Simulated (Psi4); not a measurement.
# CHFGaN (SMILES N#[C][GaH][F]) at MP3/cc-pVDZ, part 2 of 2

Psi4 1.11.

### Step 3. The distorted shape, same level

calc.py reads:

```python
import psi4

psi4.set_memory('2200 MB')
psi4.set_num_threads(1)
psi4.core.set_output_file('run.log', False)

m = psi4.geometry("""
0 1
N      1.148155    -1.876790     1.293019
C      0.575155    -1.084290     0.683319
Ga    -0.325545     0.299410    -0.318481
F     -1.790545    -0.273090    -1.065581
H      0.179200     1.982700    -0.525600
units angstrom
symmetry c1
""")

psi4.set_options(dict(puream=True, e_convergence=1e-09, d_convergence=1e-08, scf_type='pk', num_frozen_docc=12, mp_type='conv'))

E = psi4.energy('mp3/cc-pVDZ', molecule=m)
print('E =', round(E, 9))
for k, v in sorted(psi4.core.scalar_variables().items()):
    print(f'{k:45s} {v:18.10f}')
```

Started as:

```sh
$ python calc.py
```

run.log:

```text
=> Loading Basis Set <=

    Name: CC-PVDZ
    Role: ORBITAL
    Keyword: BASIS

         ---------------------------------------------------------
                                   SCF
                              RHF Reference
                        1 Threads,   2098 MiB Core
         ---------------------------------------------------------

  ==> Geometry <==

    Molecular point group: c1
    Full point group: C1

    Geometry (in Angstrom), charge = 0, multiplicity = 1:

       Center              X                  Y                   Z               Mass
    ------------   -----------------  -----------------  -----------------  -----------------
         N            1.437846964551    -1.686722691061     1.435877875561    14.003074004430
         C            0.864846964551    -0.894222691061     0.826177875561    12.000000000000
         GA          -0.035853035449     0.489477308939    -0.175622124439    68.925573500000
         F           -1.500853035449    -0.083022691061    -0.922722124439    18.998403162730
         H            0.468891964551     2.172767308939    -0.382741124439     1.007825032230

  Running in c1 symmetry.

  Rotational constants: A =      0.47798  B =      0.09795  C =      0.08129 [cm^-1]
  Rotational constants: A =  14329.47367  B =   2936.36689  C =   2436.98487 [MHz]
  Nuclear repulsion =  222.430219539516770

  Charge       = 0
  Multiplicity = 1
  Electrons    = 54
  Nalpha       = 27
  Nbeta        = 27

  ==> Algorithm <==

  SCF Algorithm Type is PK.
  DIIS enabled.
  MOM disabled.
  Fractional occupation disabled.
  Guess Type is SAD.
  Energy threshold   = 1.00e-09
  Density threshold  = 1.00e-08
  Integral threshold = 1.00e-12

  ==> Primary Basis <==

  Basis Set: CC-PVDZ
    Blend: CC-PVDZ
    Number of shells: 32
    Number of basis functions: 74
    Number of Cartesian functions: 79
    Spherical Harmonics?: true
    Max angular momentum: 2

  ==> Integral Setup <==

  Using in-core PK algorithm.
   Calculation information:
      Number of atoms:                   5
      Number of AO shells:              32
      Number of primitives:            161
      Number of atomic orbitals:        79
      Number of basis functions:        74

      Integral cutoff                 1.00e-12
      Number of threads:                 1

  Performing in-core PK
  Using 7703400 doubles for integral storage.
  We computed 128521 shell quartets total.
  Whereas there are 139656 unique shell quartets.

  ==> DiskJK: Disk-Based J/K Matrices <==

    J tasked:                  Yes
    K tasked:                  Yes
    wK tasked:                  No
    Memory [MiB]:             1573
    Schwarz Cutoff:          1E-12

  Minimum eigenvalue in the overlap matrix is 5.9525566743E-03.
  Reciprocal condition number of the overlap matrix is 1.6438420620E-03.
    Using symmetric orthogonalization.

  ==> Pre-Iterations <==

  SCF Guess: Superposition of Atomic Densities via on-the-fly atomic UHF (no occupation information).

   -------------------------
    Irrep   Nso     Nmo
   -------------------------
     A         74      74
   -------------------------
    Total      74      74
   -------------------------

  ==> Iterations <==

                        Total Energy        Delta E     RMS |[F,P]|

   @RHF iter SAD: -2109.98666700371496   -2.10999e+03   0.00000e+00
   @RHF iter   1: -2115.03853763301686   -5.05187e+00   1.36631e-02 ADIIS/DIIS
   @RHF iter   2: -2115.54575442602572   -5.07217e-01   4.61060e-03 ADIIS/DIIS
   @RHF iter   3: -2115.58462020251727   -3.88658e-02   1.38743e-03 ADIIS/DIIS
   @RHF iter   4: -2115.58972108903208   -5.10089e-03   5.51496e-04 ADIIS/DIIS
   @RHF iter   5: -2115.59054156912725   -8.20480e-04   9.37051e-05 DIIS
   @RHF iter   6: -2115.59057890045187   -3.73313e-05   4.36272e-05 DIIS
   @RHF iter   7: -2115.59058493696011   -6.03651e-06   1.03252e-05 DIIS
   @RHF iter   8: -2115.59058541978902   -4.82829e-07   2.30254e-06 DIIS
   @RHF iter   9: -2115.59058544918344   -2.93944e-08   5.63537e-07 DIIS
   @RHF iter  10: -2115.59058545257949   -3.39605e-09   2.44613e-07 DIIS
   @RHF iter  11: -2115.59058545371818   -1.13869e-09   9.20636e-08 DIIS
   @RHF iter  12: -2115.59058545389553   -1.77351e-10   2.62119e-08 DIIS
   @RHF iter  13: -2115.59058545390599   -1.04592e-11   9.00576e-09 DIIS
  Energy and wave function converged.

  ==> Post-Iterations <==

    Orbital Energies [Eh]
    ---------------------

    Doubly Occupied:

       1A   -378.961582     2A    -48.304903     3A    -42.635951
       4A    -42.632722     5A    -42.632580     6A    -26.269674
       7A    -15.605373     8A    -11.275664     9A     -6.508692
      10A     -4.604998    11A     -4.599671    12A     -4.597303
      13A     -1.550369    14A     -1.308459    15A     -1.306601
      16A     -1.302851    17A     -1.300492    18A     -1.294603
      19A     -1.234853    20A     -0.733761    21A     -0.646809
      22A     -0.621552    23A     -0.619297    24A     -0.566127
      25A     -0.498291    26A     -0.491123    27A     -0.479111

    Virtual:

      28A      0.014358    29A      0.088481    30A      0.102273
      31A      0.171670    32A      0.198793    33A      0.243503
      34A      0.256069    35A      0.341858    36A      0.348198
      37A      0.437817    38A      0.468083    39A      0.553900
      40A      0.560477    41A      0.592724    42A      0.613836
      43A      0.734187    44A      0.752607    45A      0.759307
      46A      0.894130    47A      0.948664    48A      1.006656
      49A      1.081986    50A      1.092440    51A      1.327698
      52A      1.338793    53A      1.347922    54A      1.522247
      55A      1.563798    56A      1.600758    57A      1.642195
      58A      1.653103    59A      1.703004    60A      1.743051
      61A      1.798446    62A      2.004154    63A      2.187939
      64A      2.188391    65A      2.568595    66A      2.687156
      67A      2.719298    68A      2.748928    69A      3.194151
      70A      4.012421    71A      4.016217    72A      4.027523
      73A      4.066460    74A      4.122476

    Final Occupation by Irrep:
              A
    DOCC [    27 ]
    NA   [    27 ]
    NB   [    27 ]

  @RHF Final Energy: -2115.59058545390599

   => Energetics <=

    Nuclear Repulsion Energy =            222.4302195395167701
    One-Electron Energy =               -3390.8747864303609276
    Two-Electron Energy =                1052.8539814369380565
    Total Energy =                      -2115.5905854539059874

Computation Completed

Properties will be evaluated at   0.000000,   0.000000,   0.000000 [a0]

Properties computed using the SCF density matrix

 Multipole Moments:

 ------------------------------------------------------------------------------------
     Multipole            Electronic (a.u.)      Nuclear  (a.u.)        Total (a.u.)
 ------------------------------------------------------------------------------------

 L = 1.  Multiply by 2.5417464519 to convert [e a0] to [Debye]
 Dipole X            :         -1.9437255            2.0858440            0.1421185
 Dipole Y            :          2.2567751           -1.0828798            1.1738953
 Dipole Z            :         -1.9336229            1.6566970           -0.2769259
 Magnitude           :                                                    1.2144611

 ------------------------------------------------------------------------------------

	total time  =          8 seconds =       0.13 minutes
 MINTS: Wrapper to libmints.

   Calculation information:
      Number of threads:                 1
      Number of atoms:                   5
      Number of AO shells:              32
      Number of SO shells:              32
      Number of primitives:            161
      Number of atomic orbitals:        79
      Number of basis functions:        74

      Number of irreps:                  1
      Integral cutoff                 1.00e-12
      Number of functions per irrep: [  74 ]

 OEINTS: Overlap, kinetic, potential, dipole, and quadrupole integrals
         stored in file 35.

      Computing two-electron integrals...done
      Computed 3405429 non-zero two-electron integrals.
        Stored in file 33.

  Module OCC Options:
  ----------------------------------------------------------------------------
  ACTIVE                        => (empty)
  BASIS_RELATIVISTIC            => (empty)
  BENCH                         => (empty)
  CACHELEVEL                    => (empty)
  CCL_ENERGY                    => (empty)
  CC_MAXITER                    => (empty)
  CC_TYPE                       => (empty)
  CEPA_OS_SCALE                 => (empty)
  CEPA_SOS_SCALE                => (empty)
  CEPA_SS_SCALE                 => (empty)
  CEPA_TYPE                     => (empty)
  CI_TYPE                       => (empty)
  CUBEPROP_BASIS_FUNCTIONS      => (empty)
  CUBEPROP_FILEPATH             => (empty)
  CUBEPROP_ISOCONTOUR_THRESHOLD => (empty)
  CUBEPROP_ORBITALS             => (empty)
  CUBEPROP_TASKS                => (empty)
  CUBIC_BASIS_TOLERANCE         => (empty)
  CUBIC_BLOCK_MAX_POINTS        => (empty)
  CUBIC_GRID_OVERAGE            => (empty)
  CUBIC_GRID_SPACING            => (empty)
  CUTOFF                        => (empty)
  DDX                           => (empty)
  DEBUG                         => (empty)
  DERTYPE                       => (empty)
  DF_BASIS_CC                   => (empty)
  DIE_IF_NOT_CONVERGED          => (empty)
  DIIS_MAX_VECS                 => (empty)
  DIIS_MIN_VECS                 => (empty)
  DKH_ORDER                     => (empty)
  DOCC                          => (empty)
  DO_DIIS                       => (empty)
  DO_LEVEL_SHIFT                => (empty)
  DO_SCS                        => (empty)
  DO_SOS                        => (empty)
  E3_SCALE                      => (empty)
  EA_POLES                      => (empty)
  EKT_EA                        => (empty)
  EKT_IP                        => (empty)
  EP_EA_POLES                   => (empty)
  EP_IP_POLES                   => (empty)
  EP_MAXITER                    => (empty)
  EXTERNAL_POTENTIAL_SYMMETRY   => (empty)
  E_CONVERGENCE                 => 1e-09           !
  FREEZE_CORE                   => (empty)
  FREEZE_CORE_POLICY            => (empty)
  FROZEN_DOCC                   => (empty)
  FROZEN_UOCC                   => (empty)
  INTEGRAL_PACKAGE              => (empty)
  IP_POLES                      => (empty)
  LEVEL_SHIFT                   => (empty)
  LITERAL_CFOUR                 => (empty)
  LS_THC_BASIS_TOLERANCE        => (empty)
  LS_THC_DF                     => (empty)
  LS_THC_PRUNING_SCHEME         => (empty)
  LS_THC_RADIAL_POINTS          => (empty)
  LS_THC_SPHERICAL_POINTS       => (empty)
  LS_THC_S_EPSILON              => (empty)
  LS_THC_WEIGHTS_TOLERANCE      => (empty)
  MAT_NUM_COLUMN_PRINT          => (empty)
  MAX_MOGRAD_CONVERGENCE        => (empty)
  MAX_RADIAL_MOMENT             => (empty)
  MBIS_D_CONVERGENCE            => (empty)
  MBIS_MAXITER                  => (empty)
  MBIS_PRUNING_SCHEME           => (empty)
  MBIS_RADIAL_POINTS            => (empty)
  MBIS_SPHERICAL_POINTS         => (empty)
  MOGRAD_DAMPING                => (empty)
  MOLDEN_WITH_VIRTUAL           => (empty)
  MO_MAXITER                    => (empty)
  MO_READ                       => (empty)
  MO_STEP_MAX                   => (empty)
  MO_WRITE                      => (empty)
  MP2_OS_SCALE                  => (empty)
  MP2_SOS_SCALE                 => (empty)
  MP2_SOS_SCALE2                => (empty)
  MP2_SS_SCALE                  => (empty)
  MP2_TYPE                      => (empty)
  MP_TYPE                       => CONV            !
  NAT_ORBS                      => (empty)
  NUM_FROZEN_DOCC               => 12              !
  NUM_FROZEN_UOCC               => (empty)
  NUM_GPUS                      => (empty)
  OCC_ORBS_PRINT                => (empty)
  OEPROP                        => (empty)
  OPT_METHOD                    => (empty)
  ORBITAL_OPTIMIZER_PACKAGE     => (empty)
  ORB_OPT                       => FALSE           !
  ORB_RESP_SOLVER               => (empty)
  ORTH_TYPE                     => (empty)
  OS_SCALE                      => (empty)
  PARENT_SYMMETRY               => (empty)
  PCG_BETA_TYPE                 => (empty)
  PCG_CONVERGENCE               => (empty)
  PCG_MAXITER                   => (empty)
  PCM                           => (empty)
  PE                            => (empty)
  PRINT                         => (empty)
  PRINT_NOONS                   => (empty)
  PROPERTIES                    => (empty)
  PROPERTIES_ORIGIN             => (empty)
  PUREAM                        => TRUE            !
  QC_MODULE                     => (empty)
  RAS1                          => (empty)
  RAS2                          => (empty)
  RAS3                          => (empty)
  RAS4                          => (empty)
  RELATIVISTIC                  => (empty)
  RELAXED                       => (empty)
  REMP_A                        => (empty)
  RESTRICTED_DOCC               => (empty)
  RESTRICTED_UOCC               => (empty)
  RMS_MOGRAD_CONVERGENCE        => (empty)
  R_CONVERGENCE                 => (empty)
  SCF_TYPE                      => PK              !
  SCREENING                     => (empty)
  SCS_TYPE                      => (empty)
  SOCC                          => (empty)
  SOS_TYPE                      => (empty)
  SPIN_SCALE_TYPE               => NONE            !
  SS_SCALE                      => (empty)
  SYMMETRIZE                    => (empty)
  TPDM_ABCD_TYPE                => (empty)
  WFN                           => (empty)
  WFN_TYPE                      => OMP3            !
  WRITER_FILE_LABEL             => (empty)
  ZORA_BASIS_TOLERANCE          => (empty)
  ZORA_NR_DEBUG                 => (empty)
  ZORA_PRUNING_SCHEME           => (empty)
  ZORA_RADIAL_POINTS            => (empty)
  ZORA_SPHERICAL_POINTS         => (empty)

 ==============================================================================
 ==============================================================================
 ==============================================================================

                             MP3

 ==============================================================================
 ==============================================================================
 ==============================================================================

	MO spaces per irreps...

	IRREP   FC    OCC   VIR  FV
	==============================
	   A    12    15    47    0
	==============================

	Computing MP2 energy using SCF MOs (Canonical MP2)...
	==============================================================================
	Nuclear Repulsion Energy (a.u.)    :   222.43021953951677
	SCF Energy (a.u.)                  : -2115.59058545390599
	REF Energy (a.u.)                  : -2115.59058545390599
	Alpha-Alpha Contribution (a.u.)    :    -0.07204884866308
	Alpha-Beta Contribution (a.u.)     :    -0.39977859085875
	Beta-Beta Contribution (a.u.)      :    -0.07204884866308
	Scaled_SS Correlation Energy (a.u.):    -0.04803256577539
	Scaled_OS Correlation Energy (a.u.):    -0.47973430903050
	SCS-MP2 Total Energy (a.u.)        : -2116.11835232871181
	SOS-MP2 Total Energy (a.u.)        : -2116.11029762202224
	SCSN-MP2 Total Energy (a.u.)       : -2115.84419740120029
	SCS-MP2-VDW Total Energy (a.u.)    : -2116.17435089886840
	SOS-PI-MP2 Total Energy (a.u.)     : -2116.15027548110811
	MP2 Correlation Energy (a.u.)      :    -0.54387628818492
	MP2 Total Energy (a.u.)            : -2116.13446174209093
	==============================================================================

	Computing MP3 energy using SCF MOs (Canonical MP3)...
	==============================================================================
	Nuclear Repulsion Energy (a.u.)    :   222.43021953951677
	SCF Energy (a.u.)                  : -2115.59058545390599
	REF Energy (a.u.)                  : -2115.59058545390599
	Alpha-Alpha Contribution (a.u.)    :    -0.06333431068647
	Alpha-Beta Contribution (a.u.)     :    -0.41764809002007
	Beta-Beta Contribution (a.u.)      :    -0.06333431068647
	MP2.5 Correlation Energy (a.u.)    :    -0.54409649978902
	MP2.5 Total Energy (a.u.)          : -2116.13468195369478
	SCS-MP3 Total Energy (a.u.)        : -2116.11846243451373
	3rd Order Energy (a.u.)            :    -0.00044042320815
	MP3 Correlation Energy (a.u.)      :    -0.54431671139300
	MP3 Total Energy (a.u.)            : -2116.13490216529908
	==============================================================================

	total time  =          2 seconds =       0.03 minutes
```

Wall time 18 s (1 thread of AMD EPYC 7B13 (Zen 3), shared host); peak memory 0.44 GiB.

### Step 4. What came out

What follows sums up all 2 parts.

Level: MP3/cc-pVDZ, 12 core orbitals frozen.

```
                                                          quantity           value
                                         first shape: total energy  -2116.14635 Eh
                  first shape: HOMO energy (Hartree–Fock orbitals)       -13.19 eV
                  first shape: LUMO energy (Hartree–Fock orbitals)         0.44 eV
                first shape: HOMO–LUMO gap (Hartree–Fock orbitals)        13.63 eV
         first shape: correlation energy (12 core orbitals frozen)      -543.5 mEh
                                     distorted shape: total energy  -2116.13490 Eh
              distorted shape: HOMO energy (Hartree–Fock orbitals)       -13.04 eV
              distorted shape: LUMO energy (Hartree–Fock orbitals)         0.39 eV
            distorted shape: HOMO–LUMO gap (Hartree–Fock orbitals)        13.43 eV
     distorted shape: correlation energy (12 core orbitals frozen)      -544.3 mEh
energy change with the Ga3–H5 bond stretched from 1.539 to 1.770 Å        0.311 eV
```

What this shows: With the Ga3–H5 bond stretched from 1.539 to 1.770 Å the energy rises by 0.31 eV (30.0 kJ/mol). The first shape isn't relaxed at this level, so the change isn't measured from a minimum.
